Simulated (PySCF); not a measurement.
**C2H9GeNO: core binding energies at several levels of theory**

Aim: compute the core binding energies of C2H9GeNO (`C[O][Ge@H]([CH3])[NH2]`) at several levels, and see how far they spread and what each costs.

Programs: PySCF 2.14.0, with density-fitted response routines of our own. Each step states its level of theory. These are calculated values for one molecule in the gas phase, unless marked as measured. Atoms count from 0, in the outputs and in this text.

### 1 The molecule as given

14 atoms, charge 0, multiplicity 1; geometry from: GFN2-xTB. The atoms were then displaced at random by about 0.01 Å, so the start is not that level's minimum.

Bonds of the start (Å): C0–O1 1.42, O1–Ge2 1.80, Ge2–C3 1.96, Ge2–N4 1.80, C0–H5 1.07, C0–H6 1.08, C0–H7 1.13, Ge2–H8 1.50, C3–H9 1.05, C3–H10 1.10, C3–H11 1.10, N4–H12 1.04, N4–H13 1.01.

### 2 Relaxing the molecule at PBE0-D3(BJ)/def2-SVP

The job: settings as JSON, then the geometry in Å.

```
{"job": {"xc": "PBE0", "basis": "def2-SVP", "d3": "d3bj", "grid": 1, "shake": 0.01, "kind": "geom"}, "charge": 0, "multiplicity": 1}
C      2.195120     0.184170     0.541660
O      0.901370    -0.308360     0.860330
Ge    -0.470670    -0.575730    -0.280470
C     -1.067620     1.135360    -1.032770
N     -1.739770    -1.385900     0.701070
H      2.792280     0.126110     1.427960
H      2.651290    -0.353470    -0.275330
H      2.133550     1.267730     0.243230
H      0.011450    -1.569710    -1.292470
H     -0.370540     1.569530    -1.690260
H     -1.307820     1.838380    -0.219630
H     -2.013040     0.972480    -1.576850
H     -2.287620    -0.755880     1.313010
H     -1.435140    -2.159780     1.272770
```

Run with:

```
> OMP_NUM_THREADS=1 python probes_run.py task.json out
```

This one command runs all jobs of the session in turn.

Standard output:

```text
step   0  E = -2287.71157877  max force = 0.045657
step   1  E = -2287.71806185  max force = 0.008349
step   2  E = -2287.71860212  max force = 0.001823
step   3  E = -2287.71868008  max force = 0.000987
step   4  E = -2287.71873292  max force = 0.000818
step   5  E = -2287.71876186  max force = 0.000724
step   6  E = -2287.71878294  max force = 0.000506
step   7  E = -2287.71879836  max force = 0.000517
step   8  E = -2287.71881031  max force = 0.000441
optimisation converged
```

It took 63 s on 1 thread of Arm Neoverse V2, shared host; peak memory 0.52 GiB.

Relaxation path:

```csv
step,energy from step 0 (eV),largest force component (eV/Å)
0,0.0000,2.3478
1,-0.1764,0.4293
2,-0.1911,0.0937
3,-0.1932,0.0508
4,-0.1947,0.0421
5,-0.1955,0.0372
6,-0.1960,0.0260
7,-0.1965,0.0266
8,-0.1968,0.0227
```

Close pairs (by a distance rule), those that changed most:

```csv
bond,before (Å),after (Å),change (Å)
C3–H9,1.052,1.100,+0.048
Ge2–H8,1.498,1.544,+0.046
C0–H5,1.070,1.103,+0.033
C0–H6,1.079,1.110,+0.030
C0–O1,1.421,1.394,-0.027
Ge2–C3,1.962,1.940,-0.022
Ge2–N4,1.797,1.818,+0.021
N4–H12,1.035,1.016,-0.019
```

The end geometry stands in the next job.

```csv
at the end point,value
point group (found at 0.08 Å tolerance),C1
"rotational constants (GHz, main isotopes)","4.958, 2.534, 1.927"
dipole moment (D),0.64
```

### 3 X-ray photoelectron lines: SCAN, X2C

The job: settings as JSON, then the geometry in Å.

```
{"job": {"kind": "xps"}, "charge": 0, "multiplicity": 1}
C      2.137391     0.255564     0.448641
O      0.910316    -0.188584     0.938243
Ge    -0.430423    -0.571957    -0.191980
C     -1.093872     1.080619    -0.962165
N     -1.766179    -1.377564     0.741626
H      2.849876     0.343702     1.286127
H      2.584819    -0.440400    -0.290607
H      2.076105     1.252254    -0.033974
H      0.123903    -1.570476    -1.231081
H     -0.323217     1.555811    -1.587055
H     -1.370008     1.782039    -0.161120
H     -1.978402     0.885134    -1.585138
H     -2.226049    -0.777222     1.420685
H     -1.502234    -2.244586     1.201309
```

With the program's defaults for keys left out, this is: delta-SCF UKS SCAN, pcX-2 on the ionised atom, pcseg-1 elsewhere, spin-free X2C.

Standard output:

```text
ground state, core basis on atom 0 (C), 159 functions
  cycle   1  E = -2305.42393586  |g| = 8.21e-01
  cycle   2  E = -2305.05604853  |g| = 1.54e+00
  cycle   3  E = -2305.55462089  |g| = 2.54e-01
  cycle   4  E = -2305.56817997  |g| = 7.09e-02
  cycle   5  E = -2305.56921455  |g| = 2.56e-02
  cycle   6  E = -2305.56936437  |g| = 8.96e-03
  cycle   7  E = -2305.56938719  |g| = 1.31e-03
  cycle   8  E = -2305.56938649  |g| = 3.39e-04
  E(ground) = -2305.71151387 Eh
hole in C 1s of atom 0
  cycle   1  E = -2294.28922087  |g| = 1.50e+00
  cycle   2  E = -2291.61430676  |g| = 2.52e+00
  cycle   3  E = -2294.37150065  |g| = 1.01e+00
  cycle   4  E = -2294.78148121  |g| = 3.99e-01
  cycle   5  E = -2294.82997735  |g| = 1.80e-01
  cycle   6  E = -2294.83980816  |g| = 7.57e-02
  cycle   7  E = -2294.84224158  |g| = 1.43e-02
  cycle   8  E = -2294.84234774  |g| = 5.51e-03
  cycle   9  E = -2294.84236890  |g| = 1.86e-03
  cycle  10  E = -2294.84237460  |g| = 1.12e-03
  cycle  11  E = -2294.84237383  |g| = 5.65e-04
  cycle  12  E = -2294.84237291  |g| = 1.51e-04
  E(ion) = -2294.98423985 Eh   <S^2> = 0.7719   hole on atom = 1.000   binding energy = 291.904 eV
ground state, core basis on atom 1 (O), 159 functions
  cycle   1  E = -2305.59945205  |g| = 1.01e-01
  cycle   2  E = -2305.59819267  |g| = 9.36e-02
  cycle   3  E = -2305.59909180  |g| = 6.49e-02
  cycle   4  E = -2305.59984079  |g| = 6.24e-03
  cycle   5  E = -2305.59985269  |g| = 9.59e-04
  cycle   6  E = -2305.59985379  |g| = 2.17e-04
  E(ground) = -2305.74061664 Eh
hole in O 1s of atom 1
  cycle   1  E = -2285.02236296  |g| = 2.23e+00
  cycle   2  E = -2284.27146543  |g| = 2.36e+00
  cycle   3  E = -2285.71927171  |g| = 5.91e-01
  cycle   4  E = -2285.73767637  |g| = 4.94e-01
  cycle   5  E = -2285.85848345  |g| = 8.81e-02
  cycle   6  E = -2285.86184614  |g| = 2.98e-02
  cycle   7  E = -2285.86230325  |g| = 8.27e-03
  cycle   8  E = -2285.86234069  |g| = 2.15e-03
  cycle   9  E = -2285.86234190  |g| = 8.53e-04
  cycle  10  E = -2285.86234464  |g| = 2.69e-04
  E(ion) = -2286.00455144 Eh   <S^2> = 0.7634   hole on atom = 1.000   binding energy = 537.046 eV
ground state, core basis on atom 3 (C), 159 functions
  cycle   1  E = -2305.56800584  |g| = 9.12e-02
  cycle   2  E = -2305.56500651  |g| = 1.44e-01
  cycle   3  E = -2305.56885694  |g| = 2.44e-02
  cycle   4  E = -2305.56896023  |g| = 8.81e-03
  cycle   5  E = -2305.56898194  |g| = 1.37e-03
  cycle   6  E = -2305.56898386  |g| = 3.70e-04
  E(ground) = -2305.71161527 Eh
hole in C 1s of atom 3
  cycle   1  E = -2294.32806124  |g| = 1.50e+00
  cycle   2  E = -2293.62839084  |g| = 1.82e+00
  cycle   3  E = -2294.81923273  |g| = 4.42e-01
  cycle   4  E = -2294.82835023  |g| = 4.24e-01
  cycle   5  E = -2294.89841961  |g| = 6.89e-02
  cycle   6  E = -2294.89968624  |g| = 3.90e-02
  cycle   7  E = -2294.90035914  |g| = 7.89e-03
  cycle   8  E = -2294.90038782  |g| = 2.71e-03
  cycle   9  E = -2294.90038984  |g| = 1.00e-03
  cycle  10  E = -2294.90039175  |g| = 5.00e-04
  E(ion) = -2295.04198254 Eh   <S^2> = 0.7675   hole on atom = 1.000   binding energy = 290.335 eV
ground state, core basis on atom 4 (N), 159 functions
  cycle   1  E = -2305.58394657  |g| = 7.36e-02
  cycle   2  E = -2305.58392869  |g| = 2.12e-02
  cycle   3  E = -2305.58383408  |g| = 2.96e-02
  cycle   4  E = -2305.58403084  |g| = 3.10e-03
  cycle   5  E = -2305.58403253  |g| = 8.30e-04
  cycle   6  E = -2305.58403510  |g| = 1.85e-04
  E(ground) = -2305.72513561 Eh
hole in N 1s of atom 4
  cycle   1  E = -2290.01569997  |g| = 1.86e+00
  cycle   2  E = -2288.25344119  |g| = 2.42e+00
  cycle   3  E = -2290.42527242  |g| = 8.16e-01
  cycle   4  E = -2290.60953490  |g| = 5.32e-01
  cycle   5  E = -2290.71032998  |g| = 1.57e-01
  cycle   6  E = -2290.72000666  |g| = 4.26e-02
  cycle   7  E = -2290.72083710  |g| = 1.19e-02
  cycle   8  E = -2290.72091338  |g| = 3.96e-03
  cycle   9  E = -2290.72092233  |g| = 1.55e-03
  cycle  10  E = -2290.72092130  |g| = 6.95e-04
  cycle  11  E = -2290.72092376  |g| = 2.16e-04
  E(ion) = -2290.86129886 Eh   <S^2> = 0.7657   hole on atom = 1.000   binding energy = 404.466 eV
```

Wall time 30 s (1 thread of Arm Neoverse V2, shared host); peak memory 0.55 GiB.

The holes in one table. −ε is the ground-state orbital energy:

```csv
hole,stands for,environment,ΔSCF (eV),−ε (eV),⟨S²⟩
C1s on C0,C0,methyl carbon bonded to O,291.90,274.6,0.772
O1s on O1,O1,"oxygen bonded to C, Ge",537.05,515.9,0.763
C1s on C3,C3,methyl carbon bonded to Ge,290.34,273.5,0.767
N1s on N4,N4,"nitrogen bonded to Ge, 2 H",404.47,385.5,0.766
```

### 4 Core-electron binding energies: B3LYP, X2C

Same as in step 3 but for these lines:

```diff
@@ -1,2 +1,2 @@
-{"job": {"kind": "xps"}, "charge": 0, "multiplicity": 1}
+{"job": {"kind": "xps", "xc": "B3LYP"}, "charge": 0, "multiplicity": 1}
 C      2.137391     0.255564     0.448641
```

Level: delta-SCF UKS B3LYP, pcX-2 on the ionised atom, pcseg-1 elsewhere, spin-free X2C.

Standard output:

```text
ground state, core basis on atom 0 (C), 159 functions
  cycle   1  E = -2305.62757592  |g| = 7.96e-01
  cycle   2  E = -2305.35000105  |g| = 1.41e+00
  cycle   3  E = -2305.75317960  |g| = 1.74e-01
  cycle   4  E = -2305.75891680  |g| = 6.42e-02
  cycle   5  E = -2305.75977984  |g| = 1.58e-02
  cycle   6  E = -2305.75983281  |g| = 5.60e-03
  cycle   7  E = -2305.75983704  |g| = 4.83e-04
  E(ground) = -2305.76370698 Eh
hole in C 1s of atom 0
  cycle   1  E = -2294.48286619  |g| = 1.50e+00
  cycle   2  E = -2292.53413323  |g| = 2.40e+00
  cycle   3  E = -2294.76304531  |g| = 7.67e-01
  cycle   4  E = -2294.97222999  |g| = 3.84e-01
  cycle   5  E = -2295.02570983  |g| = 9.72e-02
  cycle   6  E = -2295.02864947  |g| = 4.24e-02
  cycle   7  E = -2295.02934809  |g| = 8.30e-03
  cycle   8  E = -2295.02938558  |g| = 2.44e-03
  cycle   9  E = -2295.02938985  |g| = 8.98e-04
  cycle  10  E = -2295.02939077  |g| = 5.20e-04
  cycle  11  E = -2295.02939227  |g| = 1.97e-04
  E(ion) = -2295.03330908 Eh   <S^2> = 0.7613   hole on atom = 1.000   binding energy = 291.989 eV
ground state, core basis on atom 1 (O), 159 functions
  cycle   1  E = -2305.78932584  |g| = 7.02e-02
  cycle   2  E = -2305.78892932  |g| = 5.79e-02
  cycle   3  E = -2305.78925291  |g| = 3.87e-02
  cycle   4  E = -2305.78950792  |g| = 2.40e-03
  cycle   5  E = -2305.78951192  |g| = 5.67e-04
  cycle   6  E = -2305.78951073  |g| = 1.56e-04
  E(ground) = -2305.79358420 Eh
hole in O 1s of atom 1
  cycle   1  E = -2285.22678516  |g| = 2.24e+00
  cycle   2  E = -2284.70086901  |g| = 2.28e+00
  cycle   3  E = -2285.99393753  |g| = 4.26e-01
  cycle   4  E = -2286.01186492  |g| = 3.23e-01
  cycle   5  E = -2286.05973324  |g| = 5.16e-02
  cycle   6  E = -2286.06074602  |g| = 1.44e-02
  cycle   7  E = -2286.06085125  |g| = 3.17e-03
  cycle   8  E = -2286.06085644  |g| = 9.37e-04
  cycle   9  E = -2286.06085601  |g| = 3.32e-04
  E(ion) = -2286.06524475 Eh   <S^2> = 0.7576   hole on atom = 1.000   binding energy = 536.835 eV
ground state, core basis on atom 3 (C), 159 functions
  cycle   1  E = -2305.75935289  |g| = 5.96e-02
  cycle   2  E = -2305.75857608  |g| = 7.79e-02
  cycle   3  E = -2305.75966036  |g| = 1.72e-02
  cycle   4  E = -2305.75971784  |g| = 3.58e-03
  cycle   5  E = -2305.75972188  |g| = 9.10e-04
  cycle   6  E = -2305.75971989  |g| = 1.70e-04
  E(ground) = -2305.76350855 Eh
hole in C 1s of atom 3
  cycle   1  E = -2294.52148293  |g| = 1.51e+00
  cycle   2  E = -2294.00075125  |g| = 1.73e+00
  cycle   3  E = -2295.04558797  |g| = 3.16e-01
  cycle   4  E = -2295.05972324  |g| = 2.61e-01
  cycle   5  E = -2295.08586887  |g| = 3.49e-02
  cycle   6  E = -2295.08624909  |g| = 1.75e-02
  cycle   7  E = -2295.08638337  |g| = 2.82e-03
  cycle   8  E = -2295.08639004  |g| = 1.10e-03
  cycle   9  E = -2295.08639090  |g| = 5.94e-04
  cycle  10  E = -2295.08639112  |g| = 1.48e-04
  E(ion) = -2295.09026761 Eh   <S^2> = 0.7603   hole on atom = 1.000   binding energy = 290.434 eV
ground state, core basis on atom 4 (N), 159 functions
  cycle   1  E = -2305.77391817  |g| = 5.32e-02
  cycle   2  E = -2305.77388175  |g| = 2.21e-02
  cycle   3  E = -2305.77386354  |g| = 2.40e-02
  cycle   4  E = -2305.77398282  |g| = 1.89e-03
  cycle   5  E = -2305.77398457  |g| = 6.16e-04
  cycle   6  E = -2305.77398350  |g| = 1.38e-04
  E(ground) = -2305.77781794 Eh
hole in N 1s of atom 4
  cycle   1  E = -2290.21502720  |g| = 1.87e+00
  cycle   2  E = -2289.74079516  |g| = 1.99e+00
  cycle   3  E = -2290.88031471  |g| = 3.03e-01
  cycle   4  E = -2290.90212573  |g| = 1.54e-01
  cycle   5  E = -2290.91123060  |g| = 4.30e-02
  cycle   6  E = -2290.91185216  |g| = 1.31e-02
  cycle   7  E = -2290.91193687  |g| = 2.59e-03
  cycle   8  E = -2290.91194179  |g| = 7.61e-04
  cycle   9  E = -2290.91194134  |g| = 4.47e-04
  E(ion) = -2290.91567080 Eh   <S^2> = 0.7589   hole on atom = 1.000   binding energy = 404.420 eV
```

Run time: 40 s. Hardware: 1 thread of Arm Neoverse V2, shared host; peak memory 0.65 GiB.

Binding energies by hole, beside the orbital energy of the ground state; the difference holds orbital relaxation and, for a density functional, its self-interaction error:

```csv
hole,stands for,environment,ΔSCF (eV),−ε (eV),⟨S²⟩
C1s on C0,C0,methyl carbon bonded to O,291.99,278.0,0.761
O1s on O1,O1,"oxygen bonded to C, Ge",536.84,520.1,0.758
C1s on C3,C3,methyl carbon bonded to Ge,290.43,276.9,0.760
N1s on N4,N4,"nitrogen bonded to Ge, 2 H",404.42,389.2,0.759
```

### 5 Core-electron binding energies: PBE0, X2C

Same as in step 4 but for these lines:

```diff
@@ -1,2 +1,2 @@
-{"job": {"kind": "xps", "xc": "B3LYP"}, "charge": 0, "multiplicity": 1}
+{"job": {"kind": "xps", "xc": "PBE0"}, "charge": 0, "multiplicity": 1}
 C      2.137391     0.255564     0.448641
```

With the program's defaults for keys left out, this is: delta-SCF UKS PBE0, pcX-2 on the ionised atom, pcseg-1 elsewhere, spin-free X2C.

Standard output:

```text
ground state, core basis on atom 0 (C), 159 functions
  cycle   1  E = -2305.08577736  |g| = 7.13e-01
  cycle   2  E = -2304.91838327  |g| = 1.16e+00
  cycle   3  E = -2305.18812188  |g| = 1.33e-01
  cycle   4  E = -2305.19139088  |g| = 4.96e-02
  cycle   5  E = -2305.19192428  |g| = 1.08e-02
  cycle   6  E = -2305.19194780  |g| = 4.01e-03
  cycle   7  E = -2305.19195116  |g| = 3.30e-04
  E(ground) = -2305.19511303 Eh
hole in C 1s of atom 0
  cycle   1  E = -2293.93834800  |g| = 1.51e+00
  cycle   2  E = -2292.66694994  |g| = 2.12e+00
  cycle   3  E = -2294.31889719  |g| = 5.98e-01
  cycle   4  E = -2294.43409737  |g| = 3.48e-01
  cycle   5  E = -2294.48154038  |g| = 7.19e-02
  cycle   6  E = -2294.48332655  |g| = 2.76e-02
  cycle   7  E = -2294.48362190  |g| = 6.53e-03
  cycle   8  E = -2294.48364840  |g| = 2.26e-03
  cycle   9  E = -2294.48365206  |g| = 9.01e-04
  cycle  10  E = -2294.48365243  |g| = 4.38e-04
  E(ion) = -2294.48686721 Eh   <S^2> = 0.7647   hole on atom = 1.000   binding energy = 291.386 eV
ground state, core basis on atom 1 (O), 159 functions
  cycle   1  E = -2305.22224525  |g| = 9.28e-02
  cycle   2  E = -2305.22196154  |g| = 5.21e-02
  cycle   3  E = -2305.22200745  |g| = 5.00e-02
  cycle   4  E = -2305.22243237  |g| = 2.76e-03
  cycle   5  E = -2305.22243473  |g| = 5.22e-04
  cycle   6  E = -2305.22243505  |g| = 1.27e-04
  E(ground) = -2305.22579066 Eh
hole in O 1s of atom 1
  cycle   1  E = -2284.67377885  |g| = 2.24e+00
  cycle   2  E = -2284.29582380  |g| = 2.16e+00
  cycle   3  E = -2285.45834808  |g| = 3.82e-01
  cycle   4  E = -2285.48172895  |g| = 2.50e-01
  cycle   5  E = -2285.51005748  |g| = 4.30e-02
  cycle   6  E = -2285.51076773  |g| = 1.05e-02
  cycle   7  E = -2285.51082433  |g| = 2.54e-03
  cycle   8  E = -2285.51082872  |g| = 8.32e-04
  cycle   9  E = -2285.51082797  |g| = 3.46e-04
  E(ion) = -2285.51446355 Eh   <S^2> = 0.7589   hole on atom = 1.000   binding energy = 536.373 eV
ground state, core basis on atom 3 (C), 159 functions
  cycle   1  E = -2305.19136771  |g| = 7.83e-02
  cycle   2  E = -2305.19040389  |g| = 8.99e-02
  cycle   3  E = -2305.19181398  |g| = 2.32e-02
  cycle   4  E = -2305.19191586  |g| = 3.17e-03
  cycle   5  E = -2305.19191774  |g| = 8.58e-04
  cycle   6  E = -2305.19191898  |g| = 1.19e-04
  E(ground) = -2305.19502203 Eh
hole in C 1s of atom 3
  cycle   1  E = -2293.97412215  |g| = 1.51e+00
  cycle   2  E = -2293.60533902  |g| = 1.60e+00
  cycle   3  E = -2294.50425908  |g| = 2.88e-01
  cycle   4  E = -2294.52175632  |g| = 2.06e-01
  cycle   5  E = -2294.53801678  |g| = 2.90e-02
  cycle   6  E = -2294.53830367  |g| = 1.29e-02
  cycle   7  E = -2294.53837724  |g| = 2.70e-03
  cycle   8  E = -2294.53838430  |g| = 1.05e-03
  cycle   9  E = -2294.53838545  |g| = 5.64e-04
  cycle  10  E = -2294.53838533  |g| = 1.33e-04
  E(ion) = -2294.54155288 Eh   <S^2> = 0.7635   hole on atom = 1.000   binding energy = 289.896 eV
ground state, core basis on atom 4 (N), 159 functions
  cycle   1  E = -2305.20626513  |g| = 7.35e-02
  cycle   2  E = -2305.20623100  |g| = 2.47e-02
  cycle   3  E = -2305.20621221  |g| = 2.65e-02
  cycle   4  E = -2305.20636943  |g| = 2.34e-03
  cycle   5  E = -2305.20636940  |g| = 4.85e-04
  E(ground) = -2305.20947760 Eh
hole in N 1s of atom 4
  cycle   1  E = -2289.66336581  |g| = 1.87e+00
  cycle   2  E = -2289.33406208  |g| = 1.87e+00
  cycle   3  E = -2290.33568850  |g| = 2.76e-01
  cycle   4  E = -2290.35646673  |g| = 1.14e-01
  cycle   5  E = -2290.36139533  |g| = 3.54e-02
  cycle   6  E = -2290.36183221  |g| = 9.85e-03
  cycle   7  E = -2290.36188105  |g| = 2.48e-03
  cycle   8  E = -2290.36188422  |g| = 7.42e-04
  cycle   9  E = -2290.36188502  |g| = 3.57e-04
  E(ion) = -2290.36491175 Eh   <S^2> = 0.7610   hole on atom = 1.000   binding energy = 403.941 eV
```

Wall time 39 s (1 thread of Arm Neoverse V2, shared host); peak memory 0.7 GiB.

Binding energies by hole, beside the orbital energy of the ground state; the difference holds orbital relaxation and, for a density functional, its self-interaction error:

```csv
hole,stands for,environment,ΔSCF (eV),−ε (eV),⟨S²⟩
C1s on C0,C0,methyl carbon bonded to O,291.39,279.3,0.765
O1s on O1,O1,"oxygen bonded to C, Ge",536.37,522.3,0.759
C1s on C3,C3,methyl carbon bonded to Ge,289.90,278.3,0.764
N1s on N4,N4,"nitrogen bonded to Ge, 2 H",403.94,391.1,0.761
```

### 6 Core-electron binding energies: PBE, X2C

Same as in step 5 but for these lines:

```diff
@@ -1,2 +1,2 @@
-{"job": {"kind": "xps", "xc": "PBE0"}, "charge": 0, "multiplicity": 1}
+{"job": {"kind": "xps", "xc": "PBE"}, "charge": 0, "multiplicity": 1}
 C      2.137391     0.255564     0.448641
```

With the program's defaults for keys left out, this is: delta-SCF UKS PBE, pcX-2 on the ionised atom, pcseg-1 elsewhere, spin-free X2C.

Standard output:

```text
ground state, core basis on atom 0 (C), 159 functions
  cycle   1  E = -2304.95829862  |g| = 8.85e-01
  cycle   2  E = -2304.24805023  |g| = 2.00e+00
  cycle   3  E = -2305.10405089  |g| = 3.33e-01
  cycle   4  E = -2305.12682082  |g| = 1.14e-01
  cycle   5  E = -2305.12932202  |g| = 3.97e-02
  cycle   6  E = -2305.12967063  |g| = 1.43e-02
  cycle   7  E = -2305.12972507  |g| = 1.89e-03
  cycle   8  E = -2305.12972557  |g| = 5.26e-04
  cycle   9  E = -2305.12972560  |g| = 1.81e-04
  E(ground) = -2305.13407170 Eh
hole in C 1s of atom 0
  cycle   1  E = -2293.89012838  |g| = 1.52e+00
  cycle   2  E = -2290.68844418  |g| = 2.71e+00
  cycle   3  E = -2293.82050425  |g| = 1.17e+00
  cycle   4  E = -2294.35809584  |g| = 4.56e-01
  cycle   5  E = -2294.41684862  |g| = 2.33e-01
  cycle   6  E = -2294.43321598  |g| = 1.03e-01
  cycle   7  E = -2294.43771695  |g| = 1.69e-02
  cycle   8  E = -2294.43786726  |g| = 4.12e-03
  cycle   9  E = -2294.43787394  |g| = 1.47e-03
  cycle  10  E = -2294.43787603  |g| = 5.73e-04
  cycle  11  E = -2294.43787479  |g| = 1.54e-04
  E(ion) = -2294.44228855 Eh   <S^2> = 0.7620   hole on atom = 1.000   binding energy = 290.938 eV
ground state, core basis on atom 1 (O), 159 functions
  cycle   1  E = -2305.15895561  |g| = 1.16e-01
  cycle   2  E = -2305.15772199  |g| = 9.18e-02
  cycle   3  E = -2305.15756800  |g| = 9.68e-02
  cycle   4  E = -2305.15922654  |g| = 5.59e-03
  cycle   5  E = -2305.15923474  |g| = 1.64e-03
  cycle   6  E = -2305.15923441  |g| = 4.71e-04
  E(ground) = -2305.16382071 Eh
hole in O 1s of atom 1
  cycle   1  E = -2284.61888883  |g| = 2.26e+00
  cycle   2  E = -2283.25488690  |g| = 2.71e+00
  cycle   3  E = -2285.19075767  |g| = 7.72e-01
  cycle   4  E = -2285.22180729  |g| = 6.87e-01
  cycle   5  E = -2285.44844341  |g| = 1.38e-01
  cycle   6  E = -2285.45624960  |g| = 5.07e-02
  cycle   7  E = -2285.45753097  |g| = 1.52e-02
  cycle   8  E = -2285.45764641  |g| = 2.93e-03
  cycle   9  E = -2285.45765017  |g| = 8.53e-04
  cycle  10  E = -2285.45764970  |g| = 1.68e-04
  E(ion) = -2285.46261600 Eh   <S^2> = 0.7572   hole on atom = 1.000   binding energy = 536.097 eV
ground state, core basis on atom 3 (C), 159 functions
  cycle   1  E = -2305.12903799  |g| = 8.79e-02
  cycle   2  E = -2305.12684795  |g| = 1.19e-01
  cycle   3  E = -2305.12913738  |g| = 4.64e-02
  cycle   4  E = -2305.12954646  |g| = 8.43e-03
  cycle   5  E = -2305.12956437  |g| = 2.25e-03
  cycle   6  E = -2305.12956393  |g| = 4.38e-04
  E(ground) = -2305.13383497 Eh
hole in C 1s of atom 3
  cycle   1  E = -2293.92417536  |g| = 1.52e+00
  cycle   2  E = -2292.60165499  |g| = 2.19e+00
  cycle   3  E = -2294.34455269  |g| = 5.82e-01
  cycle   4  E = -2294.34166640  |g| = 6.08e-01
  cycle   5  E = -2294.48414804  |g| = 1.20e-01
  cycle   6  E = -2294.48830784  |g| = 7.16e-02
  cycle   7  E = -2294.49053491  |g| = 9.64e-03
  cycle   8  E = -2294.49057685  |g| = 3.80e-03
  cycle   9  E = -2294.49058250  |g| = 9.55e-04
  cycle  10  E = -2294.49058332  |g| = 2.95e-04
  E(ion) = -2294.49494953 Eh   <S^2> = 0.7610   hole on atom = 1.000   binding energy = 289.499 eV
ground state, core basis on atom 4 (N), 159 functions
  cycle   1  E = -2305.14377721  |g| = 9.07e-02
  cycle   2  E = -2305.14360244  |g| = 3.51e-02
  cycle   3  E = -2305.14323323  |g| = 5.38e-02
  cycle   4  E = -2305.14386570  |g| = 4.45e-03
  cycle   5  E = -2305.14387298  |g| = 1.67e-03
  cycle   6  E = -2305.14387216  |g| = 3.89e-04
  E(ground) = -2305.14816734 Eh
hole in N 1s of atom 4
  cycle   1  E = -2289.61141605  |g| = 1.88e+00
  cycle   2  E = -2285.24552537  |g| = 3.01e+00
  cycle   3  E = -2289.66889745  |g| = 1.16e+00
  cycle   4  E = -2290.19451135  |g| = 5.39e-01
  cycle   5  E = -2290.28221033  |g| = 2.60e-01
  cycle   6  E = -2290.30913924  |g| = 7.18e-02
  cycle   7  E = -2290.31145207  |g| = 2.03e-02
  cycle   8  E = -2290.31164719  |g| = 5.78e-03
  cycle   9  E = -2290.31166289  |g| = 2.52e-03
  cycle  10  E = -2290.31166720  |g| = 5.78e-04
  cycle  11  E = -2290.31166598  |g| = 1.86e-04
  E(ion) = -2290.31585611 Eh   <S^2> = 0.7589   hole on atom = 1.000   binding energy = 403.608 eV
```

Wall time 19 s (1 thread of Arm Neoverse V2, shared host); peak memory 0.6 GiB.

The holes in one table. −ε is the ground-state orbital energy:

```csv
hole,stands for,environment,ΔSCF (eV),−ε (eV),⟨S²⟩
C1s on C0,C0,methyl carbon bonded to O,290.94,270.0,0.762
O1s on O1,O1,"oxygen bonded to C, Ge",536.10,509.9,0.757
C1s on C3,C3,methyl carbon bonded to Ge,289.50,269.0,0.761
N1s on N4,N4,"nitrogen bonded to Ge, 2 H",403.61,380.2,0.759
```

(Part 1 of 2 ends here.)
